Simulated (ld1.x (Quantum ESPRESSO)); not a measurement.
# Pseudopotential generation for Cd: TM, PBE

Task: generate the file, and judge it by its errors in other configurations, its logarithmic derivatives, its ghosts and its cutoff.

The numbers are computed with ld1.x (Quantum ESPRESSO) 7.5 (PBE, scalar-relativistic, spin-unpolarised reference atom).

## 1. Starting point

Typed settings, in words:

```
element                 : cadmium (Cd, Z = 48)
type                    : norm-conserving Troullier–Martins (Kleinman–Bylander form)
frozen core             : [Kr]
valence charge          : 12
reference configuration : 4d10 5s0 5p0 (charge +2)
partial waves           : 5s (bound, empty): rc 2.30 bohr; 5p (bound, empty): rc 2.05 bohr; 4d (bound): rc 1.00 bohr; 4f channel at -0.15 Ry: rc 1.95 bohr
local potential         : all-electron potential smoothed inside 1.30 bohr (lloc = -1)
core correction         : not asked for
```

The outer shells as boxes (Hund's rule for the drawing; the calculation is spin-unpolarised):

```
[Kr] core
4d [↑↓][↑↓][↑↓][↑↓][↑↓]
5s [  ]
5p [  ][  ][  ]
```

The nodes and maxima of the atom's own shells, from an earlier all-electron run, set the scale for the radii.

All-electron outer shells of the reference configuration (PBE, scalar-relativistic, ld1.x):

```json
{"shell": "4p", "level (eV)": "-85.90", "outermost node (bohr)": "0.43", "outermost maximum (bohr)": "0.84"}
{"shell": "4d", "level (eV)": "-30.44", "outermost node (bohr)": "0.42", "outermost maximum (bohr)": "0.98"}
{"shell": "5s", "level (eV)": "-21.31", "outermost node (bohr)": "1.06", "outermost maximum (bohr)": "2.15"}
{"shell": "5p", "level (eV)": "-14.59", "outermost node (bohr)": "1.18", "outermost maximum (bohr)": "2.60"}
{"shell": "4f", "level (eV)": "-3.82", "outermost node (bohr)": "–", "outermost maximum (bohr)": "6.23"}
```

## 2. Generation

File Cd.in:

```
 &input
   title='Cd', zed=48., rel=1, dft='PBE', iswitch=3,
   config='[Kr] 4d10 4f-2 5s0 5p0',
   nld=4, rlderiv=2.50, eminld=-4.0, emaxld=5.0, deld=0.02
 /
 &inputp
   pseudotype=2, tm=.true., lloc=-1, rcloc=1.30,
   nlcc=.false.,
   file_pseudopw='Cd.UPF', file_wfcaegen='ae.wfc', file_wfcncgen='nc.wfc', file_beta='beta', file_chi='chi'
 /
4
5S  1  0   0.00   0.00  2.30  2.30  0.0
5P  2  1   0.00   0.00  2.05  2.05  0.0
4D  3  2  10.00   0.00  1.00  1.00  0.0
4F  4  3  -2.00  -0.15  1.95  1.95  0.0
 &test
   configts(1)='4d10 5s0 5p0'
 /
```

The run is started by

```
$ ld1.x < Cd.in > Cd.out
```

Output in Cd.out (without the banner and most projector matrices):

```text
     Program LD1 v.7.5
     --------------------------- All-electron run ----------------------------

     Cd
     scalar relativistic calculation

     atomic number is 48.00
     dft =PBE   lsd =0 sic =0 latt =0  beta=0.20 tr2=1.0E-14
     Exchange-correlation= PBE
                           (   1   4   3   4   0   0   0)
     mesh =1239 r(mesh) =  99.86297 a.u. xmin = -7.00 dx = 0.01250
     1 Ry =  13.60569312 eV, c = 137.03599908

     n l     nl                  e(Ry)          e(Ha)          e(eV)
     1 0     1S 1( 2.00)     -1951.0035      -975.5017    -26544.7546
     2 0     2S 1( 2.00)      -290.8194      -145.4097     -3956.7999
     2 1     2P 1( 6.00)      -261.0868      -130.5434     -3552.2669
     3 0     3S 1( 2.00)       -55.3274       -27.6637      -752.7679
     3 1     3P 1( 6.00)       -45.5742       -22.7871      -620.0682
     4 0     4S 1( 2.00)        -9.1745        -4.5872      -124.8250
     4 1     4P 1( 6.00)        -6.3135        -3.1567       -85.8994
     3 2     3D 1(10.00)       -30.3122       -15.1561      -412.4182
     4 2     4D 1(10.00)        -2.2376        -1.1188       -30.4435
     5 0     5S 1( 0.00)        -1.5666        -0.7833       -21.3144
     5 1     5P 1( 0.00)        -1.0727        -0.5363       -14.5944

     final scf error:  7.0E-15 reached in  36 iterations

     Etot =  -11187.373385 Ry,   -5593.686692 Ha, -152211.969123 eV

     Ekin =   11641.504329 Ry,    5820.752164 Ha,  158390.735386 eV
     Encl =  -26986.257760 Ry,  -13493.128880 Ha, -367166.741622 eV
     Eh   =    4465.110537 Ry,    2232.555269 Ha,   60750.923728 eV
     Exc  =    -307.730490 Ry,    -153.865245 Ha,   -4186.886615 eV

     normalization and overlap integrals

     s(1S/1S) =  1.000000  <r> =   0.0304  <r2> =    0.0012  r(max) =   0.0196
     s(2S/2S) =  1.000000  <r> =   0.1317  <r2> =    0.0204  r(max) =   0.1112
     s(2P/2P) =  1.000000  <r> =   0.1149  <r2> =    0.0161  r(max) =   0.0888
     s(3S/3S) =  1.000000  <r> =   0.3583  <r2> =    0.1468  r(max) =   0.3259
     s(3P/3P) =  1.000000  <r> =   0.3571  <r2> =    0.1480  r(max) =   0.3178
     s(4S/4S) =  1.000000  <r> =   0.8795  <r2> =    0.8763  r(max) =   0.7916
     s(4P/4P) =  1.000000  <r> =   0.9600  <r2> =    1.0555  r(max) =   0.8427
     s(3D/3D) =  1.000000  <r> =   0.3347  <r2> =    0.1333  r(max) =   0.2668
     s(4D/4D) =  1.000000  <r> =   1.2520  <r2> =    1.8801  r(max) =   0.9790
     s(5S/5S) =  1.000000  <r> =   2.4708  <r2> =    6.8795  r(max) =   2.1518
     s(5P/5P) =  1.000000  <r> =   3.0058  <r2> =   10.2029  r(max) =   2.5956

     ------------------------ End of All-electron run ------------------------

     --------------------- Generating NC pseudopotential ---------------------

      Generating local potential from pseudized AE potential:
      Matching radius rcloc =   1.3000

      Local pseudo, rcloc= 1.289 Estimated cut-off energy=    14.65 Ry

      Wfc   5S  rcut= 2.291  Using Troullier-Martins method

      Wfc   5P  rcut= 2.073  Using Troullier-Martins method

      Wfc   4D  rcut= 1.004  Using Troullier-Martins method

      Wfc   4F  rcut= 1.972  Using Troullier-Martins method

     ------------------- End of pseudopotential generation -------------------

     [... the all-electron block is printed once more ...]


     Computing logarithmic derivative in   2.48449
     Computing logarithmic derivative in   2.48449
     Computing the partial wave expansion
     R is outside the sphere for l=    0 j= 0.00
     R is outside the sphere for l=    1 j= 0.00
     R is outside the sphere for l=    2 j= 0.00
     R is outside the sphere for l=    3 j= 0.00

     ---------------------- Testing the pseudopotential ----------------------

     Cd
     scalar relativistic calculation

     atomic number is 48.00   valence charge is 12.00
     dft =PBE   lsd =0 sic =0 latt =0  beta=0.20 tr2=1.0E-14
     mesh =1239 r(mesh) =  99.86297 xmin = -7.00 dx = 0.01250

     n l     nl             e AE (Ry)        e PS (Ry)    De AE-PS (Ry)
     3 2     4D   1(10.00)       -2.23756       -2.23749       -0.00006
     1 0     5S   1( 0.00)       -1.56658       -1.56658        0.00000
     2 1     5P   1( 0.00)       -1.07267       -1.07267       -0.00000

     eps = 1.3E-15  iter =  6

     Etot =  -11187.373385 Ry,   -5593.686692 Ha, -152211.969123 eV
     Etotps =   -90.847654 Ry,     -45.423827 Ha,   -1236.045303 eV

     Ekin =      79.883396 Ry,      39.941698 Ha,    1086.868973 eV
     Encl =    -227.202378 Ry,    -113.601189 Ha,   -3091.245827 eV
     Ehrt =      72.125152 Ry,      36.062576 Ha,     981.312691 eV
     Ecxc =     -12.270395 Ry,      -6.135197 Ha,    -166.947227 eV
     Epseu=      -3.383430 Ry,      -1.691715 Ha,     -46.033911 eV

     ---------------------- End of pseudopotential test ----------------------
```

Wall time 1.3 s (1 thread of Neoverse-V2, shared host). (Generation and the later configuration tests together.)

Partial waves on a coarse radial grid (AE all-electron, PS pseudo):

```
r (bohr)    5s AE   5s PS    5p AE   5p PS
   0.115  -0.1137  0.0149  -0.0498  0.0039
   0.230   0.2032  0.0306   0.1711  0.0154
   0.345   0.1433  0.0483   0.1141  0.0333
   0.460  -0.1047  0.0688  -0.0669  0.0563
   0.575  -0.2934  0.0934  -0.2169  0.0823
   0.690  -0.3531  0.1233  -0.2867  0.1097
   0.805  -0.3022  0.1598  -0.2807  0.1373
   0.920  -0.1831  0.2039  -0.2214  0.1645
   1.035  -0.0330  0.2563  -0.1309  0.1920
   1.150   0.1219  0.3168  -0.0266  0.2210
   1.265   0.2663  0.3838   0.0801  0.2533
   1.380   0.3925  0.4544   0.1822  0.2909
   1.495   0.4973  0.5246   0.2758  0.3347
   1.610   0.5803  0.5895   0.3589  0.3848
   1.725   0.6428  0.6445   0.4306  0.4388
   1.840   0.6868  0.6865   0.4909  0.4924
   1.955   0.7146  0.7143   0.5403  0.5404
   2.070   0.7286  0.7286   0.5795  0.5795
   2.185   0.7310  0.7310   0.6093  0.6093
   2.300   0.7239  0.7239   0.6306  0.6306
   2.415   0.7092  0.7092   0.6443  0.6443
   2.530   0.6885  0.6885   0.6513  0.6513
   2.645   0.6632  0.6632   0.6523  0.6523
   2.760   0.6346  0.6346   0.6483  0.6483
   2.875   0.6035  0.6035   0.6399  0.6399
   2.990   0.5709  0.5709   0.6277  0.6277
```

## 3. Configuration tests

File Cd.test.in:

```
 &input
   title='Cd', zed=48., rel=1, dft='PBE', iswitch=2,
   config='[Kr] 4d10 4f-2 5s0 5p0'
 /
 &test
   file_pseudo='Cd.UPF', nconf=8,
   configts(1)='4d10 5s0 5p0',
   configts(2)='4d10 5s2 5p0',
   configts(3)='4d10 5s1 5p0',
   configts(4)='4d9 5s0 5p0',
   configts(5)='4d8 5s0 5p0',
   configts(6)='4d10 5s0 5p2',
   configts(7)='4d10 5s1 5p1',
   configts(8)='4d9 5s2 5p1'
 /
```

The run is started by

```
$ ld1.x < Cd.test.in > Cd.test.out
```

Cd.test.out, the pseudopotential blocks, each with the warnings that came before it:

```text
     ---------------------- Testing the pseudopotential ----------------------

     Cd
     scalar relativistic calculation

     atomic number is 48.00   valence charge is 12.00
     dft =PBE   lsd =0 sic =0 latt =0  beta=0.20 tr2=1.0E-14
     mesh =1239 r(mesh) =  99.86297 xmin = -7.00 dx = 0.01250

     n l     nl             e AE (Ry)        e PS (Ry)    De AE-PS (Ry)
     3 2     4D   1(10.00)       -2.23756       -2.23749       -0.00006
     1 0     5S   1( 0.00)       -1.56658       -1.56658        0.00000
     2 1     5P   1( 0.00)       -1.07267       -1.07267       -0.00000

     eps = 7.4E-17  iter =  6

     Etot =  -11187.373385 Ry,   -5593.686692 Ha, -152211.969123 eV
     Etotps =   -90.847654 Ry,     -45.423827 Ha,   -1236.045295 eV

     Ekin =      79.883397 Ry,      39.941699 Ha,    1086.868989 eV
     Encl =    -227.202379 Ry,    -113.601189 Ha,   -3091.245840 eV
     Ehrt =      72.125153 Ry,      36.062576 Ha,     981.312695 eV
     Ecxc =     -12.270395 Ry,      -6.135197 Ha,    -166.947228 eV
     Epseu=      -3.383430 Ry,      -1.691715 Ha,     -46.033912 eV

     ---------------------- End of pseudopotential test ----------------------

     ---------------------- Testing the pseudopotential ----------------------

     Cd
     [...]
     n l     nl             e AE (Ry)        e PS (Ry)    De AE-PS (Ry)
     3 2     4D   1(10.00)       -0.86235       -0.87069        0.00834  !
     1 0     5S   1( 2.00)       -0.41595       -0.41919        0.00324
     2 1     5P   1( 0.00)       -0.08698       -0.08792        0.00093

     eps = 2.1E-15  iter = 23

     Etot =  -11189.313619 Ry,   -5594.656809 Ha, -152238.367353 eV
     Etotps =   -92.793532 Ry,     -46.396766 Ha,   -1262.520321 eV
     dEtot_ae =      -1.940234 Ry
     dEtot_ps =      -1.945879 Ry,   Delta E=       0.005644 Ry

     [...]
     ---------------------- End of pseudopotential test ----------------------

     ---------------------- Testing the pseudopotential ----------------------

     Cd
     [...]
     n l     nl             e AE (Ry)        e PS (Ry)    De AE-PS (Ry)
     3 2     4D   1(10.00)       -1.50745       -1.51327        0.00582  !
     1 0     5S   1( 1.00)       -0.95974       -0.96293        0.00319
     2 1     5P   1( 0.00)       -0.54202       -0.54391        0.00189

     eps = 8.7E-15  iter = 25

     Etot =  -11188.632128 Ry,   -5594.316064 Ha, -152229.095197 eV
     Etotps =   -92.108485 Ry,     -46.054242 Ha,   -1253.199777 eV
     dEtot_ae =      -1.258743 Ry
     dEtot_ps =      -1.260831 Ry,   Delta E=       0.002088 Ry

     [...]
     ---------------------- End of pseudopotential test ----------------------

     ---------------------- Testing the pseudopotential ----------------------

     Cd
     [...]
     n l     nl             e AE (Ry)        e PS (Ry)    De AE-PS (Ry)
     3 2     4D   1( 9.00)       -3.36791       -3.37667        0.00876  !
     1 0     5S   1( 0.00)       -2.37125       -2.36397       -0.00728  !
     2 1     5P   1( 0.00)       -1.77919       -1.77031       -0.00888  !

     eps = 3.7E-15  iter =  9

     Etot =  -11184.579779 Ry,   -5592.289889 Ha, -152173.960183 eV
     Etotps =   -88.049991 Ry,     -44.024995 Ha,   -1197.981151 eV
     dEtot_ae =       2.793606 Ry
     dEtot_ps =       2.797663 Ry,   Delta E=      -0.004057 Ry

     [...]
     ---------------------- End of pseudopotential test ----------------------

     Warning: n=1, l=0 expected 0 nodes, found 1
     Warning: n=2, l=1 expected 0 nodes, found 1
     ---------------------- Testing the pseudopotential ----------------------

     Cd
     [...]
     n l     nl             e AE (Ry)        e PS (Ry)    De AE-PS (Ry)
     3 2     4D   1( 8.00)       -4.59522       -4.62069        0.02548  !
     1 0     5S   1( 0.00)       -3.24650       -3.46177        0.21528  !
     2 1     5P   1( 0.00)       -2.56540       -2.56540        0.00000

     eps = 6.5E-15  iter =  7

     Etot =  -11180.606266 Ry,   -5590.303133 Ha, -152119.897787 eV
     Etotps =   -84.059402 Ry,     -42.029701 Ha,   -1143.686429 eV
     dEtot_ae =       6.767118 Ry
     dEtot_ps =       6.788251 Ry,   Delta E=      -0.021133 Ry

     [...]
     ---------------------- End of pseudopotential test ----------------------

     ---------------------- Testing the pseudopotential ----------------------

     Cd
     [...]
     n l     nl             e AE (Ry)        e PS (Ry)    De AE-PS (Ry)
     3 2     4D   1(10.00)       -1.12300       -1.12623        0.00323
     1 0     5S   1( 0.00)       -0.58278       -0.58439        0.00160
     2 1     5P   1( 2.00)       -0.20444       -0.20517        0.00073

     eps = 2.9E-15  iter = 12

     Etot =  -11188.602876 Ry,   -5594.301438 Ha, -152228.697212 eV
     Etotps =   -92.079483 Ry,     -46.039741 Ha,   -1252.805187 eV
     dEtot_ae =      -1.229492 Ry
     dEtot_ps =      -1.231829 Ry,   Delta E=       0.002337 Ry

     [...]
     ---------------------- End of pseudopotential test ----------------------

     ---------------------- Testing the pseudopotential ----------------------

     Cd
     [...]
     n l     nl             e AE (Ry)        e PS (Ry)    De AE-PS (Ry)
     3 2     4D   1(10.00)       -1.00419       -1.00980        0.00561  !
     1 0     5S   1( 1.00)       -0.50918       -0.51161        0.00242
     2 1     5P   1( 1.00)       -0.15257       -0.15339        0.00082

     eps = 9.2E-15  iter = 26

     Etot =  -11188.970706 Ry,   -5594.485353 Ha, -152233.701793 eV
     Etotps =   -92.448604 Ry,     -46.224302 Ha,   -1257.827342 eV
     dEtot_ae =      -1.597322 Ry
     dEtot_ps =      -1.600951 Ry,   Delta E=       0.003629 Ry

     [...]
     ---------------------- End of pseudopotential test ----------------------

     ---------------------- Testing the pseudopotential ----------------------

     Cd
     [...]
     n l     nl             e AE (Ry)        e PS (Ry)    De AE-PS (Ry)
     3 2     4D   1( 9.00)       -1.26867       -1.29088        0.02221  !
     1 0     5S   1( 2.00)       -0.58792       -0.58900        0.00108
     2 1     5P   1( 1.00)       -0.18563       -0.18620        0.00057

     eps = 3.6E-15  iter = 35

     Etot =  -11188.384156 Ry,   -5594.192078 Ha, -152225.721371 eV
     Etotps =   -91.850471 Ry,     -45.925236 Ha,   -1249.689324 eV
     dEtot_ae =      -1.010772 Ry
     dEtot_ps =      -1.002818 Ry,   Delta E=      -0.007954 Ry

     [...]
     ---------------------- End of pseudopotential test ----------------------
```

Energies count from the reference configuration 4d10 5s0 5p0; the error is all-electron less pseudo. A star marks tests that logged a warning.

| valence configuration | charge | ΔE all-electron (eV) | error AE − PS (meV) |
| --- | --- | --- | --- |
| 4d10 5s2 5p0 | 0 | -26.398 | +77 |
| 4d10 5s1 5p0 | +1 | -17.126 | +28 |
| 4d9 5s0 5p0 | +3 | 38.009 | -55 |
| 4d8 5s0 5p0 * | +4 | 92.071 | -288 |
| 4d10 5s0 5p2 | 0 | -16.728 | +32 |
| 4d10 5s1 5p1 | 0 | -21.733 | +49 |
| 4d9 5s2 5p1 | 0 | -13.752 | -108 |

## 4. Logarithmic derivatives

Taken from the files of the generation run. The phase is arctan(r·u′/u) with u = r·R, unwrapped, with energies in Ry. A pole is an energy at which the radial function vanishes at the test radius. The pseudo phase is shifted by a multiple of π to meet the all-electron one at the reference energy. Levels narrower than the energy grid can be missing from the poles. The last column is the largest difference on the grid between −1 and +1 Ry.

| channel | radius (bohr) | reference (Ry) | poles AE | poles PS | window around the reference with phases within 0.05 rad (Ry) | largest difference near zero (rad) |
| --- | --- | --- | --- | --- | --- | --- |
| s | 2.48 | -1.57 | 0.55 | 0.38, 4.66 | below 1.3 | 0.030 |
| p | 2.48 | -1.07 | 1.92 | -3.64, 1.78 | -3.5 to 3.4 | 0.006 |
| d | 2.48 | -2.24 | -2.04, 4.39 | -2.04, 4.38 | the whole range | 0.003 |
| f | 2.48 | -0.15 | 2.21 | 2.28 | below 3.2 | 0.008 |

Phases (rad) along the scan:

```
E (Ry)    s AE    s PS    p AE    p PS
 -4.00   1.262   1.258   1.311   4.415
 -3.52   1.208   1.204   1.280   1.339
 -3.04   1.120   1.116   1.236   1.248
 -2.56   0.947   0.942   1.172   1.177
 -2.08   0.506   0.501   1.063   1.066
 -1.60  -0.499  -0.499   0.847   0.847
 -1.12  -1.131  -1.134   0.316   0.316
 -0.64  -1.363  -1.370  -0.601  -0.602
 -0.16  -1.476  -1.488  -1.117  -1.119
  0.32  -1.545  -1.563  -1.330  -1.333
  0.80  -1.595  -1.624  -1.440  -1.445
  1.28  -1.636  -1.687  -1.508  -1.516
  1.76  -1.675  -1.771  -1.557  -1.569
  2.24  -1.716  -1.950  -1.597  -1.614
  2.72  -1.763  -2.842  -1.631  -1.657
  3.20  -1.826  -4.306  -1.665  -1.706
  3.68  -1.922  -4.561  -1.702  -1.771
  4.16  -2.095  -4.655  -1.746  -1.877
  4.64  -2.496  -4.710  -1.804  -2.111
```

## 5. Cutoff and ghost test in a Bessel basis

This step uses the generator's waves and projectors in a separate script. Basis: spherical Bessel functions vanishing at 20 bohr, q² up to the cutoff; potential fixed at the reference.

All-electron valence levels (Ry): 5s -1.5666, 5p -1.0727, 4d -2.2376. The lowest levels of each channel (Ry) by cutoff; the last column sums, over occupied levels, occupation times the distance from the level at 400 Ry. A positive value at high cutoff is not a bound level.

```
cutoff (Ry)      s #1     s #2     p #1     p #2     d #1     f #1  Σ f·Δε (mRy)
          8   -3.5307  -1.5581  -1.0688  -0.4206  -0.9159  -0.2781       13216.8
         21  -10.8117  -1.5656  -1.5581  -1.0674  -1.5827  -0.2795        6548.4
         40  -12.5528  -1.5665  -3.3708  -1.0724  -2.0967  -0.2802        1408.2
         70  -12.7580  -1.5666  -3.6500  -1.0726  -2.2282  -0.2802          93.2
        110  -12.7652  -1.5666  -3.6646  -1.0727  -2.2370  -0.2802           5.9
        160  -12.7653  -1.5666  -3.6649  -1.0727  -2.2375  -0.2802           0.5
        200  -12.7653  -1.5666  -3.6649  -1.0727  -2.2375  -0.2802           0.5
        400  -12.7653  -1.5666  -3.6649  -1.0727  -2.2375  -0.2802           0.0
```

The sum stays within 10 mRy from 110 Ry and within 1 mRy from 160 Ry. The sum leaves out empty levels, which can need more. Ghost test: ghost states, bound below the all-electron valence or empty levels of the same l: s at -173.7 eV, p at -49.9 eV.

## 6. Outcome

| quantity | value |
| --- | --- |
| cutoffs for 10 and 1 mRy, occupied levels | 110 Ry and 160 Ry |
| bound ghosts | s at -173.68 eV, p at -49.86 eV |
| largest test error (AE − PS) | -288 meV, for 4d8 5s0 5p0 (this test logged a warning) |
| largest phase difference near zero energy, channels read | 0.030 rad |

In words: It has a bound ghost (s, p), a state that the atom doesn't have, and that rules the file out. By total energies transferability is poor: the largest error is 288 meV on 92.1 eV, for 4d8 5s0 5p0. That test lies far up in energy; among those under 40 eV, nearer to bonding, the largest error is 108 meV. The potential is hard: the looser tolerance needs 110 Ry. Near zero energy the phases of the channels with partial waves agree within 0.030 rad. The pseudo curves have a pole with no partner nearby in the atom's: p at -3.64 Ry. All of this concerns the isolated atom, not yet a solid.
